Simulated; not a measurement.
# PaF2 (fluorite): from the first guess to the electronic structure, part 2 of 4

What volume does PaF2 (fluorite) take, and is it a metal or an insulator at this level? The pressure is brought towards zero step by step, and the electronic structure follows. The start comes from a prototype table, not from a measured structure.

DFT PBEsol, scalar-relativistic, plane waves, PAW. The steps go on from the part before.

## (4) Volume 17.298 Å³/atom (PBEsol, 6×6×6 mesh)

input.yaml reads:

```yaml
crystal:
  lattice:
    - [0.0, 2.9604797129, 2.9604797129]
    - [2.9604797129, 0.0, 2.9604797129]
    - [2.9604797129, 2.9604797129, 0.0]
  atoms:
    - { symbol: Pa, position: [0.0, 0.0, 0.0], spin: 1.38 }
    - { symbol: F, position: [0.25, 0.25, 0.25] }
    - { symbol: F, position: [0.75, 0.75, 0.75] }
basis:
  ecutwfc: 420
  ecutrho_ratio: 4
kpoints:
  mp_grid: { grid: [6, 6, 6] }
hamiltonian:
  xc: pbesol
scf:
  occupations: { method: gaussian, width: 0.05 }
output:
  forces: true
  stress: true
  eigenvalues: true
  populations: true
magnetization:
  spin_polarized: true
```

Command:

```console
$ dft run input.yaml --threads 4 --pin off --max-ram 4096MiB --backend cpu --events-out ev --progress --plain --runs-dir out
```

The program printed:

```text
Warning: RAYON_NUM_THREADS=4 ignored (pool sized by the plan → 4); use --threads N
Pa: projections on atomic orbitals take those of the free atom [Xe 4f14 5d10] 5f2 6s2 6p6 6d1 7s2, of charge +0.00 (hamiltonian.pseudopotentials.projection_atoms); the dataset's partial waves leave at most 6.5e-5 of an orbital's norm unspanned inside its sphere
band count auto-derived: 23 (N_el = 27.0; filled up to band 14; 19 by the electrons, moments and atoms)
Engine: dft, x86_64-unknown-linux-gnu
Pseudopotentials: kind: paw
Pseudopotential: Pa, paw, valence charge 13, recommended cutoff 420 eV (normal), Pa.paw
Pseudopotential: F, paw, valence charge 7, recommended cutoff 420 eV (normal), F.paw
Functional definition: PBEsol
  exchange = pbesol_x
  correlation = pbesol_c
Crystal: 3 atoms, lattice volume = 51.894 Å³
Basis set: ecut = 420 eV, 965 PW (Γ), exchange–correlation on 60×60×60 points (8 copies of the dense FFT grid, shifted against one another)
Bands: 23, of which v1, the nominal top of the filled ones, is band 14 counted from 1 (13 counted from 0)
Symmetry: 48 space group operations
Space group: Fm-3m (ITA 225), of the structure as read, at distance tolerance 3.7e-5 Å
Magnetic group: BNS 225.116 (UNI 1618), of the structure as read, at distance tolerance 3.7e-5 Å
k-points: 16 of 216
Non-local potential: Pa, projectors of the file, l = 0: 3, l = 1: 2, l = 2: 2, l = 3: 3
Non-local potential: F, projectors of the file, l = 0: 2, l = 1: 2, l = 2: 1
PAW form: soft (Blöchl's): semilocal exchange-correlation on the pseudo side does not see the compensation charge
PAW frozen core: Pa, regenerated for the run's functional, and the local potential with it (the file was generated under x = pbe(κ = 0.804, μ = 0.2195149727645171), c = pbe(β = 0.06672455060314922))
PAW frozen core: F, regenerated for the run's functional, and the local potential with it (the file was generated under x = pbe(κ = 0.804, μ = 0.2195149727645171), c = pbe(β = 0.06672455060314922))
PAW one-centre angular grid: Pa, 590 points (default); XC on 64 Gauss nodes
PAW one-centre angular grid: F, 110 points (default); XC on 64 Gauss nodes
Initial density: superposition of atomic densities (chi_scale 0.1, normalization cell, long waves kept (reshape's long-wave potential 0.00 eV rms))
Starting moments: Σ|m| = 1.38 μB on 1 of 3 sites
Initial wavefunctions: pseudopotential atomic-orbital guess
Functional: x = pbesol(κ = 0.804, μ = 0.12345679012345678), c = pbesol(β = 0.046)
SCF iter   1: F=—  HF=-15071.628128 eV  |F-HF|=—  |Δ(HF+E_count)|=         —  Δρ=9.79e-2 (↑9.79e-2 ↓9.45e-2)  dr2=1.79e1  dr2_m=1.15e-2  M=1.440 μB ∫|m|=1.493 μB  β_m=0.30  ethr=3.10e-3  ⟨swp⟩=6.0  Hψ=3019  notcnv=0
Mixer restart at iter 1: flushing history
preconditioner: auto → Kerker (q_TF=auto, 2.447 Å⁻¹)  [metal: Δε(μ)=0.013 eV  Ē_g=13.110 eV  σ=0.050 eV  W_gap=0.15  n_scr=14 (ndim 8)  ℏωp=25.8 eV  f_vac=0.000  D(μ)=10.70/eV (n_scr^D=180)]
spin=Collinear: Kerker preconditioning applied to the charge; magnetization (m = ρ↑ − ρ↓) channel mixes plain (no charge-response kernel on spin).
SCF iter   2: F=—  HF=-15069.159613 eV  |F-HF|=—  |Δ(HF+E_count)|=    2.47e0  Δρ=3.39e-2 (↑3.39e-2 ↓2.92e-2)  dr2=3.21e0  dr2_m=1.36e-2  M=1.410 μB ∫|m|=1.440 μB  β_m=0.37  ethr=3.10e-3  ⟨swp⟩=2.2  Hψ=1633  notcnv=0  defer=71
SCF iter   3: F=—  HF=-15069.240520 eV  |F-HF|=—  |Δ(HF+E_count)|=   8.09e-2  Δρ=1.88e-2 (↑1.88e-2 ↓1.50e-2)  dr2=1.02e0  dr2_m=6.09e-3  M=1.432 μB ∫|m|=1.448 μB  β_m=0.69  ethr=3.10e-3  ⟨swp⟩=2.8  Hψ=1526  notcnv=0  defer=79
SCF iter   4: F=—  HF=-15069.275210 eV  |F-HF|=—  |Δ(HF+E_count)|=   3.47e-2  Δρ=4.50e-3 (↑4.50e-3 ↓3.67e-3)  dr2=1.98e-2  dr2_m=6.00e-4  M=1.511 μB ∫|m|=1.513 μB  β_m=0.84  ethr=3.10e-3  ⟨swp⟩=3.3  Hψ=1729  notcnv=0  defer=62
SCF iter   5: F=—  HF=-15069.298045 eV  |F-HF|=—  |Δ(HF+E_count)|=   2.28e-2  Δρ=2.19e-3 (↑2.19e-3 ↓1.35e-3)  dr2=1.33e-3  dr2_m=1.14e-3  M=1.453 μB ∫|m|=1.459 μB  β_m=0.92  ethr=7.34e-5  ⟨swp⟩=2.5  Hψ=1568  notcnv=0  defer=62
SCF iter   6: F=—  HF=-15069.304147 eV  |F-HF|=—  |Δ(HF+E_count)|=   6.10e-3  Δρ=1.14e-3 (↑1.14e-3 ↓4.58e-4)  dr2=9.58e-4  dr2_m=1.77e-4  M=1.426 μB ∫|m|=1.433 μB  β_m=0.96  ethr=4.91e-6  ⟨swp⟩=2.0  Hψ=1455  notcnv=0  defer=62
SCF iter   7: F=—  HF=-15069.306218 eV  |F-HF|=—  |Δ(HF+E_count)|=   2.07e-3  Δρ=2.30e-4 (↑2.30e-4 ↓2.27e-4)  dr2=2.02e-4  dr2_m=9.73e-7  M=1.410 μB ∫|m|=1.418 μB  β_m=0.98  ethr=3.55e-6  ⟨swp⟩=2.0  Hψ=1406  notcnv=0  defer=63
SCF iter   8: F=—  HF=-15069.306218 eV  |F-HF|=—  |Δ(HF+E_count)|=   4.96e-7  Δρ=6.71e-5 (↑6.59e-5 ↓6.71e-5)  dr2=1.33e-5  dr2_m=3.74e-7  M=1.408 μB ∫|m|=1.416 μB  β_m=0.99  ethr=7.48e-7  ⟨swp⟩=2.8  Hψ=1121  notcnv=0  defer=63
SCF iter   9: F=—  HF=-15069.306218 eV  |F-HF|=—  |Δ(HF+E_count)|=   6.78e-7  Δρ=5.48e-5 (↑5.48e-5 ↓1.51e-5)  dr2=1.86e-6  dr2_m=3.84e-7  M=1.408 μB ∫|m|=1.416 μB  β_m=1.00  ethr=4.92e-8  ⟨swp⟩=2.0  Hψ=1082  notcnv=0  defer=63
SCF iter  10: F=—  HF=-15069.306223 eV  |F-HF|=—  |Δ(HF+E_count)|=   4.77e-6  Δρ=9.41e-6 (↑9.41e-6 ↓4.44e-6)  dr2=5.33e-8  dr2_m=1.55e-8  M=1.409 μB ∫|m|=1.417 μB  β_m=1.00  ethr=6.88e-9  ⟨swp⟩=2.0  Hψ=1185  notcnv=0  defer=63
SCF iter  11: F=-15069.306223 eV  HF=-15069.306223 eV  |F-HF|=2.60e-8  |Δ(HF+E_count)|=   9.47e-8  Δρ=5.03e-6 (↑5.03e-6 ↓2.76e-6)  dr2=3.08e-8  dr2_m=1.59e-9  M=1.409 μB ∫|m|=1.417 μB  ethr=1.97e-10  ⟨swp⟩=8.5  Hψ=3544  notcnv=0
SCF 1 converged in 11 iterations: F = -15069.306223 eV  dr2 = 3.08e-8
SCF converged after 11 iterations
Magnetization: 1.4089 μB (14.2045 up, 12.7955 down)
Absolute magnetization: 1.4168 μB (∫|ρ↑−ρ↓|, with the PAW one-centre terms)
Spin contamination: 0.0057 ħ² per cell (⟨S²⟩ above its minimum at these occupations)
Per-site moments (μB) at R_I (Å): [(1.109118001445062, 1.0575883884884427), (0.011628987080976913, 1.0575883884884427), (0.011628987080976951, 1.0575883884884427)]
Free energy (F): -15069.306223 eV
Harris-Foulkes:  -15069.306223 eV  (|F-HF|=2.60e-8)
Internal energy: -15069.296554 eV  (E = F + TS)
E sigma→0 (E₀):  -15069.301388 eV
Entropy (-TS):   -0.009669 eV (-3.223 meV/atom)
Fermi energy:    13.008604 eV
--- Per-component energies (eV) ---
  E_band       = -61.789347
  E_kinetic    = 653.673549
  E_local      = -1638.696866  (includes V_loc(G=0)·N_el)
  E_nonlocal   = 359.671587
  E_hartree    = 592.017275
  E_xc         = -382.514011
  E_vxc        = -370.553184  (∫ρ·V_xc dr)
  E_paw        = -12680.318523  (= ΣΔE_a)
  E_vpaw       = -249.922596  (= ΣTr[D̂ρ^β])
  E_aug_tail   = 0.004003  (compensation charges beyond the density's cutoff)
  E_ewald      = -1973.376214
  E_core_change = 0.242648  (= ΣΔE_core)
  E_smearing   = -0.009669  (= −TS)
  E_closure    = 0.000000  (closes the sum)
  Σ components = -15069.306223   (vs F -15069.306223, Δ=0.00e0)
--- Forces (eV/Å), atoms counted from 1 ---
  atom   1  Pa    -0.00000000     0.00000000     0.00000000
  atom   2  F      0.00000000    -0.00000000    -0.00000000
  atom   3  F      0.00000000    -0.00000000     0.00000000
  max |Σ_I F_I| component: 6.94e-18 eV/Å
--- Stress (GPa, compression-positive) ---
      -10.658022      -0.000000      -0.000000
        0.000000     -10.658022      -0.000000
        0.000000      -0.000000     -10.658022
  P = ⅓ Tr σ = -10.6580 GPa (-106.580 kbar)
--- Band table (eV; the first three rows and the last of 32) ---
  k-point 0 ↑: bands = ["-30.1041", "-13.9152", "-13.5594", "-6.6687", "-6.6687", "-6.6687", "3.3718", "3.3718", "3.3718", "5.1065", "5.1065", "5.1065", "11.2967", "13.2899", "13.2899", "13.2899", "13.4586", "13.4586", "13.4586", "13.6080", "14.1531", "14.1531", "17.0911"]
  k-point 1 ↑: bands = ["-30.0947", "-13.9633", "-13.6000", "-6.7021", "-6.7021", "-6.6400", "3.5047", "3.5047", "3.6903", "4.8506", "5.0578", "5.0578", "12.0606", "13.1536", "13.1536", "13.2952", "13.2998", "13.4752", "13.4752", "13.6179", "14.2754", "14.2754", "16.7531"]
  k-point 2 ↑: bands = ["-30.0758", "-14.0312", "-13.7117", "-6.7673", "-6.7673", "-6.5698", "3.7667", "3.7667", "4.3404", "4.4739", "4.9743", "4.9743", "12.7568", "13.0055", "13.0055", "13.3057", "13.5285", "13.5285", "13.6537", "13.7619", "14.3457", "14.3457", "16.2366"]
  k-point 15 ↓: bands = ["-29.3397", "-14.0560", "-13.8484", "-6.4327", "-6.2210", "-5.8282", "3.4866", "4.5044", "4.7749", "4.8421", "4.9253", "5.0160", "12.4648", "13.6587", "13.7249", "13.9463", "13.9481", "14.0344", "14.2605", "14.3095", "15.0685", "15.7037", "16.3401"]
--- Löwdin populations: 3 sites ---
  site symbol       q [e]    m [muB]
     0     Pa     12.3229     1.4082
     1      F      7.3034    -0.0017
     2      F      7.3034    -0.0017
  spilling = 0.002603 (of n_electrons = 27.000000)
```

Run time: 0.74 s. Hardware: 4 threads of AMD EPYC 9R45 (Zen 5), shared host; peak memory 0.46 GiB.

In short: volume 17.298 Å³/atom, pressure -10.66 GPa, no gap, moments in the atoms' spheres Pa 1.11 μB.

## (5) Volume 16.433 Å³/atom (PBEsol, 6×6×6 mesh)

input.yaml: that of step 4 with these lines changed.

```diff
@@ -2,7 +2,7 @@
   lattice:
-    - [0.0, 2.9604797129, 2.9604797129]
-    - [2.9604797129, 0.0, 2.9604797129]
-    - [2.9604797129, 2.9604797129, 0.0]
+    - [0.0, 2.9102923952, 2.9102923952]
+    - [2.9102923952, 0.0, 2.9102923952]
+    - [2.9102923952, 2.9102923952, 0.0]
   atoms:
-    - { symbol: Pa, position: [0.0, 0.0, 0.0], spin: 1.38 }
+    - { symbol: Pa, position: [0.0, 0.0, 0.0], spin: 1.22 }
     - { symbol: F, position: [0.25, 0.25, 0.25] }
```

Command:

```console
$ dft run input.yaml --threads 4 --pin off --max-ram 4096MiB --backend cpu --events-out ev --progress --plain --runs-dir out
```

The program printed:

```text
Warning: where an SCF of this run starts from atoms to list the orders of its open shells, Pa (site 0, from 0) starts with 1.24 μB on its 5f shell, in the place of the 1.22 μB that the deck gives it: an open f shell starts with all that it can hold by Hund's first rule. To start from spheres of the given moment, type scf.initial_density.shell_occupations: []
Warning: RAYON_NUM_THREADS=4 ignored (pool sized by the plan → 4); use --threads N
Pa: projections on atomic orbitals take those of the free atom [Xe 4f14 5d10] 5f2 6s2 6p6 6d1 7s2, of charge +0.00 (hamiltonian.pseudopotentials.projection_atoms); the dataset's partial waves leave at most 6.5e-5 of an orbital's norm unspanned inside its sphere
band count auto-derived: 23 (N_el = 27.0; filled up to band 14; 19 by the electrons, moments and atoms)
Engine: dft, x86_64-unknown-linux-gnu
Pseudopotentials: kind: paw
Pseudopotential: Pa, paw, valence charge 13, recommended cutoff 420 eV (normal), Pa.paw
Pseudopotential: F, paw, valence charge 7, recommended cutoff 420 eV (normal), F.paw
Functional definition: PBEsol
  exchange = pbesol_x
  correlation = pbesol_c
Crystal: 3 atoms, lattice volume = 49.299 Å³
Basis set: ecut = 420 eV, 941 PW (Γ), exchange–correlation on 60×60×60 points (8 copies of the dense FFT grid, shifted against one another)
Bands: 23, of which v1, the nominal top of the filled ones, is band 14 counted from 1 (13 counted from 0)
Symmetry: 48 space group operations
Space group: Fm-3m (ITA 225), of the structure as read, at distance tolerance 3.7e-5 Å
Magnetic group: BNS 225.116 (UNI 1618), of the structure as read, at distance tolerance 3.7e-5 Å
k-points: 16 of 216
Non-local potential: Pa, projectors of the file, l = 0: 3, l = 1: 2, l = 2: 2, l = 3: 3
Non-local potential: F, projectors of the file, l = 0: 2, l = 1: 2, l = 2: 1
PAW form: soft (Blöchl's): semilocal exchange-correlation on the pseudo side does not see the compensation charge
PAW frozen core: Pa, regenerated for the run's functional, and the local potential with it (the file was generated under x = pbe(κ = 0.804, μ = 0.2195149727645171), c = pbe(β = 0.06672455060314922))
PAW frozen core: F, regenerated for the run's functional, and the local potential with it (the file was generated under x = pbe(κ = 0.804, μ = 0.2195149727645171), c = pbe(β = 0.06672455060314922))
PAW one-centre angular grid: Pa, 590 points (default); XC on 64 Gauss nodes
PAW one-centre angular grid: F, 110 points (default); XC on 64 Gauss nodes
Initial density: superposition of atomic densities (chi_scale 0.1, normalization cell, long waves kept (reshape's long-wave potential 0.00 eV rms))
Starting moments: Σ|m| = 1.22 μB on 1 of 3 sites
Initial wavefunctions: pseudopotential atomic-orbital guess
Functional: x = pbesol(κ = 0.804, μ = 0.12345679012345678), c = pbesol(β = 0.046)
SCF iter   1: F=—  HF=-15071.639146 eV  |F-HF|=—  |Δ(HF+E_count)|=         —  Δρ=9.62e-2 (↑9.62e-2 ↓9.49e-2)  dr2=1.66e1  dr2_m=1.55e-2  M=1.309 μB ∫|m|=1.348 μB  β_m=0.30  ethr=3.10e-3  ⟨swp⟩=6.0  Hψ=3138  notcnv=0
Mixer restart at iter 1: flushing history
preconditioner: auto → Kerker (q_TF=auto, 2.468 Å⁻¹)  [metal: Δε(μ)=0.005 eV  Ē_g=13.479 eV  σ=0.050 eV  W_gap=0.05  n_scr=14 (ndim 8)  ℏωp=26.4 eV  f_vac=0.000  D(μ)=11.09/eV (n_scr^D=180)]
spin=Collinear: Kerker preconditioning applied to the charge; magnetization (m = ρ↑ − ρ↓) channel mixes plain (no charge-response kernel on spin).
SCF iter   2: F=—  HF=-15069.341154 eV  |F-HF|=—  |Δ(HF+E_count)|=    2.30e0  Δρ=3.33e-2 (↑3.33e-2 ↓3.19e-2)  dr2=3.18e0  dr2_m=8.67e-3  M=1.231 μB ∫|m|=1.272 μB  β_m=0.38  ethr=3.10e-3  ⟨swp⟩=2.1  Hψ=1621  notcnv=0  defer=78
SCF iter   3: F=—  HF=-15069.392024 eV  |F-HF|=—  |Δ(HF+E_count)|=   5.09e-2  Δρ=1.85e-2 (↑1.85e-2 ↓1.54e-2)  dr2=9.53e-1  dr2_m=4.70e-3  M=1.304 μB ∫|m|=1.325 μB  β_m=0.69  ethr=3.10e-3  ⟨swp⟩=2.9  Hψ=1550  notcnv=0  defer=75
SCF iter   4: F=—  HF=-15069.414062 eV  |F-HF|=—  |Δ(HF+E_count)|=   2.20e-2  Δρ=5.10e-3 (↑5.10e-3 ↓4.16e-3)  dr2=2.45e-2  dr2_m=1.29e-3  M=1.426 μB ∫|m|=1.430 μB  β_m=0.81  ethr=3.10e-3  ⟨swp⟩=3.2  Hψ=1752  notcnv=0  defer=54
SCF iter   5: F=—  HF=-15069.442470 eV  |F-HF|=—  |Δ(HF+E_count)|=   2.84e-2  Δρ=1.25e-3 (↑1.25e-3 ↓9.81e-4)  dr2=1.41e-3  dr2_m=4.52e-5  M=1.406 μB ∫|m|=1.412 μB  β_m=0.90  ethr=9.09e-5  ⟨swp⟩=2.1  Hψ=1565  notcnv=0  defer=54
SCF iter   6: F=—  HF=-15069.448231 eV  |F-HF|=—  |Δ(HF+E_count)|=   5.76e-3  Δρ=8.73e-4 (↑8.73e-4 ↓3.42e-4)  dr2=7.56e-4  dr2_m=4.36e-5  M=1.398 μB ∫|m|=1.404 μB  β_m=0.95  ethr=5.23e-6  ⟨swp⟩=2.2  Hψ=1402  notcnv=0  defer=54
SCF iter   7: F=—  HF=-15069.450019 eV  |F-HF|=—  |Δ(HF+E_count)|=   1.79e-3  Δρ=2.31e-4 (↑2.31e-4 ↓2.03e-4)  dr2=1.15e-4  dr2_m=7.42e-6  M=1.386 μB ∫|m|=1.393 μB  β_m=0.98  ethr=2.80e-6  ⟨swp⟩=2.0  Hψ=1418  notcnv=0  defer=54
SCF iter   8: F=—  HF=-15069.449999 eV  |F-HF|=—  |Δ(HF+E_count)|=   1.96e-5  Δρ=6.61e-5 (↑5.63e-5 ↓6.61e-5)  dr2=1.22e-5  dr2_m=1.74e-7  M=1.386 μB ∫|m|=1.392 μB  β_m=0.99  ethr=4.24e-7  ⟨swp⟩=1.7  Hψ=757  notcnv=0  defer=54
SCF iter   9: F=—  HF=-15069.450004 eV  |F-HF|=—  |Δ(HF+E_count)|=   5.40e-6  Δρ=4.03e-5 (↑4.03e-5 ↓1.52e-5)  dr2=9.64e-7  dr2_m=2.22e-7  M=1.386 μB ∫|m|=1.392 μB  β_m=0.99  ethr=4.53e-8  ⟨swp⟩=2.4  Hψ=1054  notcnv=0  defer=54
SCF iter  10: F=—  HF=-15069.450006 eV  |F-HF|=—  |Δ(HF+E_count)|=   1.28e-6  Δρ=4.91e-6 (↑4.91e-6 ↓3.23e-6)  dr2=7.56e-9  dr2_m=5.42e-9  M=1.386 μB ∫|m|=1.393 μB  β_m=1.00  ethr=3.57e-9  ⟨swp⟩=2.0  Hψ=1181  notcnv=0  defer=54
SCF iter  11: F=-15069.450006 eV  HF=-15069.450006 eV  |F-HF|=3.31e-10  |Δ(HF+E_count)|=   1.97e-8  Δρ=1.01e-6 (↑1.01e-6 ↓6.00e-7)  dr2=5.21e-10  dr2_m=1.70e-10  M=1.386 μB ∫|m|=1.393 μB  ethr=2.80e-11  ⟨swp⟩=8.2  Hψ=3186  notcnv=0
SCF 1 converged in 11 iterations: F = -15069.450006 eV  dr2 = 5.21e-10
SCF converged after 11 iterations
Magnetization: 1.3865 μB (14.1932 up, 12.8068 down)
Absolute magnetization: 1.3929 μB (∫|ρ↑−ρ↓|, with the PAW one-centre terms)
Spin contamination: 0.0046 ħ² per cell (⟨S²⟩ above its minimum at these occupations)
Per-site moments (μB) at R_I (Å): [(1.0739275003257511, 1.0396596980070925), (0.012919934556214522, 1.0396596980070927), (0.012919934556214452, 1.0396596980070925)]
Free energy (F): -15069.450006 eV
Harris-Foulkes:  -15069.450006 eV  (|F-HF|=3.31e-10)
Internal energy: -15069.440906 eV  (E = F + TS)
E sigma→0 (E₀):  -15069.445456 eV
Entropy (-TS):   -0.009100 eV (-3.033 meV/atom)
Fermi energy:    13.868636 eV
--- Per-component energies (eV) ---
  E_band       = -44.180578
  E_kinetic    = 656.121270
  E_local      = -1589.941860  (includes V_loc(G=0)·N_el)
  E_nonlocal   = 359.240526
  E_hartree    = 576.008388
  E_xc         = -383.568950
  E_vxc        = -371.944593  (∫ρ·V_xc dr)
  E_paw        = -12680.140426  (= ΣΔE_a)
  E_vpaw       = -249.676465  (= ΣTr[D̂ρ^β])
  E_aug_tail   = 0.004127  (compensation charges beyond the density's cutoff)
  E_ewald      = -2007.406630
  E_core_change = 0.242648  (= ΣΔE_core)
  E_smearing   = -0.009100  (= −TS)
  E_closure    = 0.000000  (closes the sum)
  Σ components = -15069.450006   (vs F -15069.450006, Δ=0.00e0)
--- Forces (eV/Å), atoms counted from 1 ---
  atom   1  Pa    -0.00000000     0.00000000    -0.00000000
  atom   2  F     -0.00000000     0.00000000     0.00000000
  atom   3  F     -0.00000000    -0.00000000    -0.00000000
  max |Σ_I F_I| component: 2.54e-17 eV/Å
--- Stress (GPa, compression-positive) ---
       -6.872480      -0.000000       0.000000
       -0.000000      -6.872480      -0.000000
        0.000000       0.000000      -6.872480
  P = ⅓ Tr σ = -6.8725 GPa (-68.725 kbar)
--- Band table (eV; the first three rows and the last of 32) ---
  k-point 0 ↑: bands = ["-29.2476", "-13.4124", "-13.0319", "-5.8108", "-5.8108", "-5.8108", "3.7990", "3.7990", "3.7990", "5.6793", "5.6793", "5.6793", "12.1949", "14.1872", "14.1872", "14.1872", "14.3595", "14.3595", "14.3595", "14.5286", "15.0006", "15.0006", "18.2253"]
  k-point 1 ↑: bands = ["-29.2351", "-13.4735", "-13.0784", "-5.8523", "-5.8523", "-5.7793", "3.9450", "3.9450", "4.1579", "5.4132", "5.6326", "5.6326", "12.9864", "14.0278", "14.0278", "14.1829", "14.1931", "14.3762", "14.3762", "14.5385", "15.1502", "15.1502", "17.8679"]
  k-point 2 ↑: bands = ["-29.2097", "-13.5653", "-13.2041", "-5.9329", "-5.9329", "-5.6990", "4.2256", "4.2256", "4.8789", "5.0300", "5.5615", "5.5615", "13.5706", "13.8657", "13.8657", "14.2049", "14.4333", "14.4333", "14.5906", "14.7471", "15.2330", "15.2330", "17.3036"]
  k-point 15 ↓: bands = ["-28.4807", "-13.6023", "-13.3630", "-5.6679", "-5.4094", "-4.9309", "3.9630", "5.1209", "5.3884", "5.4083", "5.4712", "5.5621", "13.2007", "14.4779", "14.5677", "14.8110", "14.8240", "14.9084", "15.1621", "15.2324", "16.0523", "16.6650", "17.3965"]
--- Löwdin populations: 3 sites ---
  site symbol       q [e]    m [muB]
     0     Pa     12.3753     1.3855
     1      F      7.2768    -0.0015
     2      F      7.2768    -0.0015
  spilling = 0.002635 (of n_electrons = 27.000000)
```

It took 0.69 s on 4 threads of AMD EPYC 9R45 (Zen 5), shared host; peak memory 0.43 GiB.

In short: volume 16.433 Å³/atom, pressure -6.87 GPa, metallic, moments in the atoms' spheres Pa 1.07 μB.

## (6) Next volume: 15.611 Å³/atom (PBEsol, 6×6×6 mesh)

input.yaml: that of step 5 with these lines changed.

```diff
@@ -2,7 +2,7 @@
   lattice:
-    - [0.0, 2.9102923952, 2.9102923952]
-    - [2.9102923952, 0.0, 2.9102923952]
-    - [2.9102923952, 2.9102923952, 0.0]
+    - [0.0, 2.8609558743, 2.8609558743]
+    - [2.8609558743, 0.0, 2.8609558743]
+    - [2.8609558743, 2.8609558743, 0.0]
   atoms:
-    - { symbol: Pa, position: [0.0, 0.0, 0.0], spin: 1.22 }
+    - { symbol: Pa, position: [0.0, 0.0, 0.0], spin: 1.18 }
     - { symbol: F, position: [0.25, 0.25, 0.25] }
```

Command:

```console
$ dft run input.yaml --threads 4 --pin off --max-ram 4096MiB --backend cpu --events-out ev --progress --plain --runs-dir out
```

The program printed, cut to the lines that bear on the results:

```text
Warning: where an SCF of this run starts from atoms to list the orders of its open shells, Pa (site 0, from 0) starts with 1.24 μB on its 5f shell, in the place of the 1.18 μB that the deck gives it: an open f shell starts with all that it can hold by Hund's first rule. To start from [...]
Warning: RAYON_NUM_THREADS=4 ignored (pool sized by the plan → 4); use --threads N
[...]
  atom   1  Pa    -0.00000000     0.00000000     0.00000000
  atom   2  F     -0.00000000     0.00000000    -0.00000000
  atom   3  F      0.00000000    -0.00000000    -0.00000000
[...]
--- Stress (GPa, compression-positive) ---
       -2.010744       0.000000      -0.000000
       -0.000000      -2.010744       0.000000
       -0.000000       0.000000      -2.010744
  P = ⅓ Tr σ = -2.0107 GPa (-20.107 kbar)
--- Band table (eV; the first three rows and the last of 32) ---
[... band rows left out ...]
[...]
--- Löwdin populations: 3 sites ---
  site symbol       q [e]    m [muB]
     0     Pa     12.4290     1.2691
     1      F      7.2492    -0.0044
     2      F      7.2492    -0.0044
  spilling = 0.002689 (of n_electrons = 27.000000)
```

Wall time 0.76 s (4 threads of AMD EPYC 9R45 (Zen 5), shared host); peak memory 0.45 GiB.

In short: volume 15.611 Å³/atom, pressure -2.01 GPa, a metal on this mesh, moments in the atoms' spheres Pa 0.99 μB.

(Part 2 of 4 ends here.)
